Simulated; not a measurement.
# Y4I: one candidate of a structure search, part 3 of 3

Aim: relax a trial structure of Y4I and see where it ends.

DFT PBE, scalar-relativistic, plane waves, PAW. The steps go on from the part before.

### 4 Relaxation on the finer mesh

The end of the coarse run is made exact in the group found at a tolerance of 0.06 Å and reduced to its primitive cell.

Input file input.yaml:

```yaml
crystal:
  lattice:
    - [5.8421788721, 0.0, 0.0]
    - [0.0, 5.8421788721, 0.0]
    - [0.0, 0.0, 5.8421788721]
  atoms:
    - { symbol: "Y", position: [0.2888053883, 0.2888053883, 0.2888053883] }
    - { symbol: "Y", position: [0.7111946117, 0.7111946117, 0.2888053883] }
    - { symbol: "Y", position: [0.7111946117, 0.2888053883, 0.7111946117] }
    - { symbol: "Y", position: [0.2888053883, 0.7111946117, 0.7111946117] }
    - { symbol: I, position: [0.0, 0.0, 0.0] }
basis:
  ecutwfc: 420
kpoints:
  mp_grid: { grid: [6, 6, 6] }
hamiltonian:
  xc: pbe
scf:
  occupations: { method: gaussian, width: 0.1 }
output:
  forces: true
  stress: true
  eigenvalues: true
  write_density: true
  write_potential: true
  elf: true
  volumetric_format: npy
relax:
  adjacent_minimum: "off"
  f_tol: 0.01
  max_steps: 80
  cell: { stress_tol: 0.05 }
```

Started as:

```
> dft run input.yaml --threads 1 --pin off --max-ram 2048MiB --backend cpu --events-out ev --progress --plain --runs-dir out
```

Output:

```text
Warning: RAYON_NUM_THREADS=1 ignored (pool sized by the plan → 1); use --threads N
Engine: dft, aarch64-unknown-linux-gnu
Pseudopotentials: kind: paw
Pseudopotential: Y, paw, valence charge 11, recommended cutoff 420 eV (normal), Y.paw
Pseudopotential: I, paw, valence charge 17, recommended cutoff 420 eV (normal), I.paw
Functional definition: PBE
  parameter kappa = 0.804
  parameter beta = 0.06672455060314922
  exchange = pbe_x(kappa = kappa, mu = beta*pi^2/3)
  correlation = pbe_c(beta = beta)
Crystal: 5 atoms, lattice volume = 199.400 Å³
Basis set: ecut = 420 eV, 3887 PW (Γ), exchange–correlation on 80×80×80 points (8 copies of the dense FFT grid, shifted against one another)
Bands: 37, of which v1, the nominal top of the filled ones, is band 31 counted from 1 (30 counted from 0)
Symmetry: 24 space group operations
Space group: P-43m (ITA 215), of the structure as read, at distance tolerance 5.8e-5 Å
k-points: 20 of 216 (time reversal used)
Non-local potential: Y, projectors of the file, l = 0: 3, l = 1: 2, l = 2: 2, l = 3: 1
Non-local potential: I, projectors of the file, l = 0: 2, l = 1: 2, l = 2: 2, l = 3: 2
PAW form: soft (Blöchl's): semilocal exchange-correlation on the pseudo side does not see the compensation charge
PAW one-centre angular grid: Y, 590 points (default); XC on 64 Gauss nodes
PAW one-centre angular grid: I, 590 points (default); XC on 64 Gauss nodes
Initial density: superposition of atomic densities (neutral atoms: chi_scale 0, normalization atom), corrected by the library's trained network
Initial wavefunctions: pseudopotential atomic-orbital guess
Functional: x = pbe(κ = 0.804, μ = 0.2195149727645171), c = pbe(β = 0.06672455060314922)
SCF iter   1: F=—  HF=-22906.348891 eV  |F-HF|=—  |Δ(HF+E_count)|=         —  Δρ=4.90e-3  dr2=6.05e-2  ethr=1.77e-3  ⟨swp⟩=8.0  Hψ=3459  notcnv=0
preconditioner: auto → Kerker (q_TF=auto, 2.240 Å⁻¹)  [metal: Δε(μ)=0.005 eV  Ē_g=3.153 eV  σ=0.100 eV  W_gap=0.03  n_scr=32 (ndim 8)  ℏωp=10.8 eV  f_vac=0.000  D(μ)=9.55/eV (n_scr^D=80)]
SCF iter   2: F=—  HF=-22906.348704 eV  |F-HF|=—  |Δ(HF+E_count)|=   1.87e-4  Δρ=3.15e-3  dr2=3.03e-2  ethr=9.91e-5  ⟨swp⟩=1.8  Hψ=975  notcnv=0  defer=1
SCF iter   3: F=—  HF=-22906.348026 eV  |F-HF|=—  |Δ(HF+E_count)|=   6.78e-4  Δρ=7.00e-4  dr2=1.33e-3  ethr=4.97e-5  ⟨swp⟩=2.2  Hψ=987  notcnv=0  defer=2
SCF iter   4: F=—  HF=-22906.347974 eV  |F-HF|=—  |Δ(HF+E_count)|=   5.14e-5  Δρ=2.67e-4  dr2=2.34e-4  ethr=2.18e-6  ⟨swp⟩=2.0  Hψ=1298  notcnv=0  defer=1
SCF iter   5: F=—  HF=-22906.347960 eV  |F-HF|=—  |Δ(HF+E_count)|=   1.44e-5  Δρ=8.84e-5  dr2=2.37e-5  ethr=3.84e-7  ⟨swp⟩=2.0  Hψ=1293  notcnv=0  defer=2
SCF iter   6: F=—  HF=-22906.347981 eV  |F-HF|=—  |Δ(HF+E_count)|=   2.12e-5  Δρ=2.41e-5  dr2=1.69e-6  ethr=3.89e-8  ⟨swp⟩=1.9  Hψ=813  notcnv=0  defer=2
SCF iter   7: F=—  HF=-22906.347982 eV  |F-HF|=—  |Δ(HF+E_count)|=   7.82e-7  Δρ=5.64e-6  dr2=1.16e-7  ethr=2.77e-9  ⟨swp⟩=2.0  Hψ=944  notcnv=0  defer=2
SCF iter   8: F=-22906.347982 eV  HF=-22906.347982 eV  |F-HF|=1.93e-10  |Δ(HF+E_count)|=   2.10e-8  Δρ=1.37e-6  dr2=5.67e-9  ethr=1.64e-10  ⟨swp⟩=13.1  Hψ=5294  notcnv=0
SCF 1 converged in 8 iterations: F = -22906.347982 eV  dr2 = 5.67e-9
relax step   1: F+E_penalty+E_count = -22906.34798214 eV  Δ(F+E_penalty+E_count) = +0.000e0 eV  max|allowed force component| = 2.847e-2 eV/Å  Δτ_max = 0.0000 Å  P = -0.254 GPa  Ω = 199.400 Å³  (8 SCF iters, dr2 threshold 1.00e-7 eV, accepted)
Crystal: 5 atoms, lattice volume = 197.652 Å³
Initial density: handed on by an earlier stage of this run
Initial wavefunctions: those handed on with the density
iter 1 solved again at ethr=9.76e-7 eV; its pass at ethr=3.10e-3 eV (dr2=5.95e-4 eV) is discarded
SCF iter   1: F=—  HF=-22906.350125 eV  |F-HF|=—  |Δ(HF+E_count)|=         —  Δρ=4.86e-4  dr2=9.33e-4  ethr=9.76e-7  ⟨swp⟩=3.0  Hψ=4028  notcnv=0
eigensolver tolerance schedule calibrated: the retry pair's looser diagonalisation under-reported the residual by θ = 0.36 (0.10/decade); ethr = c·dr2/N_el runs at the constant in force after the calibration composes with the one it found (an armed cap, an earlier calibration), c = 9.4e-2
preconditioner: auto → Kerker (q_TF=auto, 2.243 Å⁻¹)  [metal: Δε(μ)=0.029 eV  Ē_g=3.160 eV  σ=0.100 eV  W_gap=0.16  n_scr=32 (ndim 8)  ℏωp=10.9 eV  f_vac=0.000  D(μ)=9.65/eV (n_scr^D=80)]
SCF iter   2: F=—  HF=-22906.349922 eV  |F-HF|=—  |Δ(HF+E_count)|=   2.03e-4  Δρ=2.77e-4  dr2=3.36e-4  ethr=9.76e-7  ⟨swp⟩=2.0  Hψ=820  notcnv=0
SCF iter   3: F=—  HF=-22906.349821 eV  |F-HF|=—  |Δ(HF+E_count)|=   1.01e-4  Δρ=5.71e-5  dr2=1.11e-5  ethr=5.17e-7  ⟨swp⟩=2.0  Hψ=929  notcnv=0
SCF iter   4: F=—  HF=-22906.349840 eV  |F-HF|=—  |Δ(HF+E_count)|=   1.86e-5  Δρ=2.48e-5  dr2=2.05e-6  ethr=1.70e-8  ⟨swp⟩=2.1  Hψ=915  notcnv=0
SCF iter   5: F=-22906.349840 eV  HF=-22906.349840 eV  |F-HF|=1.16e-8  |Δ(HF+E_count)|=   3.39e-8  Δρ=4.80e-6  dr2=8.00e-8  ethr=2.48e-10  ⟨swp⟩=11.1  Hψ=6077  notcnv=0
SCF 2 converged in 5 iterations: F = -22906.349840 eV  dr2 = 8.00e-8
relax step   2: F+E_penalty+E_count = -22906.34983968 eV  Δ(F+E_penalty+E_count) = -1.858e-3 eV  max|allowed force component| = 1.156e-3 eV/Å  Δτ_max = 0.0054 Å  P = +0.032 GPa  Ω = 197.652 Å³  energy of the carried Pulay correction = +6.458e-5 eV  (5 SCF iters, dr2 threshold 1.62e-7 eV, accepted)
Initial wavefunctions: pseudopotential atomic-orbital guess (no wavefunctions were taken with the density)
iter 1 solved again at ethr=6.24e-7 eV; its pass at ethr=3.10e-3 eV (dr2=3.81e-4 eV) is discarded
SCF iter   1: F=—  HF=-22906.349751 eV  |F-HF|=—  |Δ(HF+E_count)|=         —  Δρ=6.11e-6  dr2=7.81e-8  ethr=6.24e-7  ⟨swp⟩=4.0  Hψ=5599  notcnv=0
eigensolver tolerance schedule: the retry pair's looser diagonalisation over-reported the residual by 4870.74 of it (diagonalisation noise at 51.02 of the residual, at the tolerance the schedule requests for it); recorded, not acted on — ethr = c·dr2/N_el stays at c = 1.0e-1
preconditioner: auto → Kerker (q_TF=auto, 2.243 Å⁻¹)  [metal: Δε(μ)=0.030 eV  Ē_g=3.168 eV  σ=0.100 eV  W_gap=0.16  n_scr=32 (ndim 8)  ℏωp=10.9 eV  f_vac=0.000  D(μ)=9.58/eV (n_scr^D=80)]
SCF iter   2: F=—  HF=-22906.349771 eV  |F-HF|=—  |Δ(HF+E_count)|=   2.04e-5  Δρ=4.04e-6  dr2=5.12e-8  ethr=1.28e-10  ⟨swp⟩=3.6  Hψ=1674  notcnv=0
SCF iter   3: F=—  HF=-22906.349771 eV  |F-HF|=—  |Δ(HF+E_count)|=   9.39e-9  Δρ=1.72e-6  dr2=1.15e-8  ethr=8.39e-11  ⟨swp⟩=2.0  Hψ=820  notcnv=0
SCF iter   4: F=—  HF=-22906.349771 eV  |F-HF|=—  |Δ(HF+E_count)|=   1.22e-9  Δρ=7.83e-7  dr2=1.33e-9  ethr=1.89e-11  ⟨swp⟩=2.0  Hψ=867  notcnv=0
SCF iter   5: F=—  HF=-22906.349771 eV  |F-HF|=—  |Δ(HF+E_count)|=  1.09e-10  Δρ=3.38e-7  dr2=2.85e-10  ethr=2.18e-12  ⟨swp⟩=2.0  Hψ=929  notcnv=0
SCF iter   6: F=—  HF=-22906.349771 eV  |F-HF|=—  |Δ(HF+E_count)|=  5.82e-11  Δρ=1.88e-7  dr2=7.72e-11  ethr=1.00e-12  ⟨swp⟩=1.4  Hψ=763  notcnv=0
SCF iter   7: F=-22906.349771 eV  HF=-22906.349771 eV  |F-HF|=7.28e-12  |Δ(HF+E_count)|=  1.09e-11  Δρ=9.02e-8  dr2=1.79e-11  ethr=1.00e-12  ⟨swp⟩=7.7  Hψ=3612  notcnv=0
SCF 3 converged in 7 iterations: F = -22906.349771 eV  dr2 = 1.79e-11
relax step   3: F+E_penalty+E_count = -22906.34977129 eV  Δ(F+E_penalty+E_count) = +6.840e-5 eV  max|allowed force component| = 1.157e-3 eV/Å  Δτ_max = 0.0000 Å  P = +0.032 GPa  Ω = 197.652 Å³  stress off target by 3.17e-2 GPa  SCF on the basis re-selected at this cell (its energy is not comparable with the rows above)  (7 SCF iters)
basis re-selected at this cell: Δ(F+E_penalty+E_count) = +6.840e-5 eV, ΔP = +0.000 GPa vs the last step (what re-selecting the basis moved, of the pressure what is left beyond the Pulay correction that the steps carried, after the strain that the cell walked since its last selection, with what the two solves' SCF thresholds leave and, on support functions, any second-order correction that the steps lacked; it is no measure of the basis error at this ecutwfc). This SCF's stress stands 3.17e-2 GPa from its target on what of the cell is left free (relax.cell.stress_tol is 5.00e-2 GPa) and its largest allowed force component is 1.16e-3 eV/Å (relax.f_tol is 1.00e-2 eV/Å): within both
SCF converged after 7 iterations
Free energy (F): -22906.349771 eV
Harris-Foulkes:  -22906.349771 eV  (|F-HF|=7.28e-12)
Internal energy: -22906.301869 eV  (E = F + TS)
E sigma→0 (E₀):  -22906.325820 eV
Entropy (-TS):   -0.047902 eV (-9.580 meV/atom)
Fermi energy:    7.758010 eV
--- Per-component energies (eV) ---
  E_band       = -975.064430
  E_kinetic    = 1401.772412
  E_local      = -5138.256829  (includes V_loc(G=0)·N_el)
  E_nonlocal   = 109.568895
  E_hartree    = 2100.017509
  E_xc         = -816.535143
  E_vxc        = -918.412571  (∫ρ·V_xc dr)
  E_paw        = -16117.821409  (= ΣΔE_a)
  E_vpaw       = -629.771228  (= ΣTr[D̂ρ^β])
  E_aug_tail   = 0.000004  (compensation charges beyond the density's cutoff)
  E_ewald      = -4445.047308
  E_smearing   = -0.047902  (= −TS)
  E_closure    = 0.000000  (closes the sum)
  Σ components = -22906.349771   (vs F -22906.349771, Δ=0.00e0)
--- Forces (eV/Å), atoms counted from 1 ---
  atom   1  Y     -0.00115694    -0.00115694    -0.00115694
  atom   2  Y      0.00115694     0.00115694    -0.00115694
  atom   3  Y      0.00115694    -0.00115694     0.00115694
  atom   4  Y     -0.00115694     0.00115694     0.00115694
  atom   5  I      0.00000000     0.00000000     0.00000000
  max |Σ_I F_I| component: 1.65e-17 eV/Å
--- Stress (GPa, compression-positive) ---
        0.031708       0.000000      -0.000000
        0.000000       0.031708      -0.000000
       -0.000000      -0.000000       0.031708
  P = ⅓ Tr σ = 0.0317 GPa (0.317 kbar)
--- Band table (eV; the first three rows and the last of 20) ---
  k-point 0: bands = ["-39.1926", "-39.1926", "-39.1926", "-39.1815", "-39.1815", "-35.6351", "-35.6002", "-35.6002", "-35.6002", "-15.8183", "-15.6763", "-15.6763", "-15.6302", "-15.6302", "-15.6302", "-15.5423", "-15.5423", "-15.5423", "-15.4677", "-15.4677", "-15.4677", "-6.9735", "2.5631", "2.5631", "2.5631", "4.3230", "7.2268", "7.2268", "7.2268", "7.2668", "7.2668", "7.2672", "7.9961", "7.9961", "9.3396", "9.3396", "9.3396"]
  k-point 1: bands = ["-39.1926", "-39.1926", "-39.1926", "-39.1815", "-39.1815", "-35.6342", "-35.6011", "-35.6002", "-35.6002", "-15.8078", "-15.6728", "-15.6728", "-15.6333", "-15.6333", "-15.6327", "-15.5458", "-15.5382", "-15.5382", "-15.4811", "-15.4688", "-15.4688", "-6.9664", "2.4395", "2.5877", "2.5877", "4.5747", "7.0915", "7.2352", "7.2420", "7.2420", "7.3139", "7.4420", "7.9049", "7.9612", "9.1752", "9.2303", "9.2303"]
  k-point 2: bands = ["-39.1926", "-39.1926", "-39.1926", "-39.1815", "-39.1815", "-35.6322", "-35.6031", "-35.6002", "-35.6002", "-15.7838", "-15.6690", "-15.6652", "-15.6390", "-15.6390", "-15.6328", "-15.5536", "-15.5304", "-15.5304", "-15.5123", "-15.4714", "-15.4714", "-6.9521", "2.2412", "2.6382", "2.6382", "5.1639", "6.6318", "7.1674", "7.2738", "7.2738", "7.4421", "7.7864", "7.8522", "7.8827", "8.8227", "9.0289", "9.0289"]
  k-point 19: bands = ["-39.1926", "-39.1926", "-39.1926", "-39.1815", "-39.1815", "-35.6271", "-35.6029", "-35.6029", "-35.6029", "-15.8224", "-15.7055", "-15.7055", "-15.7055", "-15.5855", "-15.5855", "-15.5170", "-15.5170", "-15.5170", "-15.4796", "-15.4796", "-15.4796", "-6.9479", "2.4416", "2.4416", "2.4416", "6.4565", "6.4565", "6.4565", "6.5318", "8.2126", "8.2126", "8.2126", "8.6081", "8.6081", "9.1352", "9.1352", "9.1352"]
--- Relaxed structure (2 steps of the walk, 2 accepted, 1 SCFs on fresh bases) ---
  F+E_penalty+E_count = -22906.34977129 eV   max|allowed force component| = 1.157e-3 eV/Å   (the final SCF, on the basis selected at the relaxed cell)
  cell:  # Å, volume = 197.6517 Å³
    - [5.825056723563358, 0.0, -1.4444474582904269e-34]
    - [6.419766481290786e-35, 5.825056723563358, 2.407412430484045e-34]
    - [-1.4444474582904269e-34, 2.407412430484045e-34, 5.825056723563358]
  atoms:
    - { symbol: Y, position: [0.28826959449320927, 0.28826959449320927, 0.28826959449320927] }
    - { symbol: Y, position: [0.7117304055067908, 0.7117304055067908, 0.28826959449320927] }
    - { symbol: Y, position: [0.7117304055067908, 0.28826959449320927, 0.7117304055067908] }
    - { symbol: Y, position: [0.28826959449320927, 0.7117304055067908, 0.7117304055067908] }
    - { symbol: I, position: [7.423272694803909e-20, 5.494325509228348e-37, 1.48465453896078e-20] }
```

Run time: 48 s. Hardware: 1 thread of Arm Neoverse V1, shared host; peak memory 0.44 GiB.

The steps of the relaxation:

```csv
step,energy from step 1 (eV/cell),largest force component (eV/Å),pressure (GPa),volume (Å³)
1,0.0000,0.0285,-0.25,199.40
2,-0.0019,0.0012,0.03,197.65
3,-0.0018,0.0012,0.03,197.65
```

Step 1 is the start. Step 3 repeats the geometry before it on a plane-wave basis chosen anew for that cell, so its energy need not be comparable with the rows above.

|  | before | after | change |
| --- | --- | --- | --- |
| a (Å) | 5.842 | 5.825 | -0.3 % |
| b (Å) | 5.842 | 5.825 | -0.3 % |
| c (Å) | 5.842 | 5.825 | -0.3 % |
| volume (Å³/atom) | 39.88 | 39.53 | -0.9 % |
| shortest distance (Å) | 2.922 | 2.908 | -0.5 % |
| space group (0.01 Å) | P-43m | P-43m | same |

Forces and stress were held to the start's 24 operations: a distortion of lower symmetry was not tested.

Density in a lattice plane of the grid's cell (edges 5.83 and 5.83 Å, at 0.288 of the third edge), which holds Y.

Values in e/Å³, 12 rows by 12 columns:
```
0.10 0.08 0.05 0.04 0.05 0.06 0.07 0.11 0.19 0.20 0.13 0.11
0.07 0.05 0.04 0.04 0.05 0.06 0.10 0.47 1.57 1.62 0.53 0.13
0.06 0.04 0.04 0.04 0.05 0.07 0.16 1.43 3.64 3.58 1.62 0.20
0.06 0.05 0.05 0.05 0.07 0.08 0.17 1.39 3.69 3.64 1.57 0.19
0.06 0.06 0.06 0.07 0.08 0.10 0.13 0.44 1.39 1.43 0.47 0.11
0.06 0.07 0.10 0.16 0.17 0.13 0.12 0.13 0.17 0.16 0.10 0.07
0.06 0.11 0.47 1.43 1.39 0.44 0.13 0.10 0.08 0.07 0.06 0.06
0.06 0.19 1.57 3.64 3.69 1.39 0.17 0.08 0.07 0.05 0.05 0.05
0.06 0.20 1.62 3.58 3.64 1.43 0.16 0.07 0.05 0.04 0.04 0.04
0.07 0.13 0.53 1.62 1.57 0.47 0.10 0.06 0.05 0.04 0.04 0.05
0.10 0.11 0.13 0.20 0.19 0.11 0.07 0.06 0.05 0.04 0.05 0.08
0.12 0.10 0.07 0.06 0.06 0.06 0.06 0.06 0.06 0.06 0.07 0.10
```
Columns run along the first of these edges and rows up along the second, over one cell in 12 and 12 even steps from the bottom left corner. Atoms in the plane (fractional): Y at (0.29, 0.29), Y at (0.71, 0.71).

ELF in the same plane.

Ten even steps from ' ' (0.06) to '@' (0.86):
```
==----::..    ..::--====--::..            ..::--
::::::....  ....--====--..    ..::--::..    ..::
........  ....::--==--..  ..--**%%%%%%**--..    
        ....::--====::    ::##@@@@@@@@@@%%--    
    ......::--==++==::    ==@@@@%%**%%@@@@++..  
  ....::----==++++==::    ++@@@@##==**@@@@**..  
  ::------====++++++--..  --%%@@@@%%@@@@@@++..  
::--====--------======::  ..++%%@@@@@@@@##::    
======::....  ....::----......--++**++==::  ..::
====::..            ..::::::..            ..::==
==::..  ::==++**++--......----::....  ....::====
::    ::##@@@@@@@@%%++..  ::======--------====--
    ..++@@@@@@%%@@@@%%--  ..--++++++====------::
    ..**@@@@**==##@@@@++    ::==++++==----::....
    ..++@@@@%%**%%@@@@==    ::==++==--::......  
      --%%@@@@@@@@@@##::    ::====--::....      
..    ..--**%%%%%%**--..  ..--==--::....  ......
::::..    ..::--::..    ..--====--....  ....::::
==--::..            ..::--====--::..    ..::----
====--::..        ..--======--..        ..::--==
```
Columns run along the first of these edges and rows up along the second, over one cell in 24 and 20 even steps from the bottom left corner. Atoms in the plane (fractional): Y at (0.29, 0.29), Y at (0.71, 0.71).

Both are smooth fields of the valence electrons: close to the nuclei they are not physical.

Maxima of ELF outside the ion cores: 0.87 between the atoms, 2.1 Å from Y; 0.73 on the I–Y line, 1.2 Å from I.

### 5 What came out

What follows sums up all 3 parts. Changes of volume or cell count from the first structure of part 1.

```
                              quantity                                                                      value
symmetry at the end (tolerance 0.05 Å)                                                space group P-43m (No. 215)
                     conventional cell  a = 5.825 Å, b = 5.825 Å, c = 5.825 Å, α = 90.00°, β = 90.00°, γ = 90.00°
                                volume                                                              39.53 Å³/atom
              energy over the elements                                                              +0.25 eV/atom
                       gap on the mesh                                                               none (metal)
```

In words: The space group P-43m (No. 215) is kept, and the volume per atom shrinks by 20.6 % from the first guess. With a positive formation energy it can't be a ground state. No finished test with a distortion of lower symmetry is shown, so the end may be a saddle point. Spin-orbit coupling is left out for I. The final runs have no spin polarisation, so no magnetic state was tried and one may lie lower.
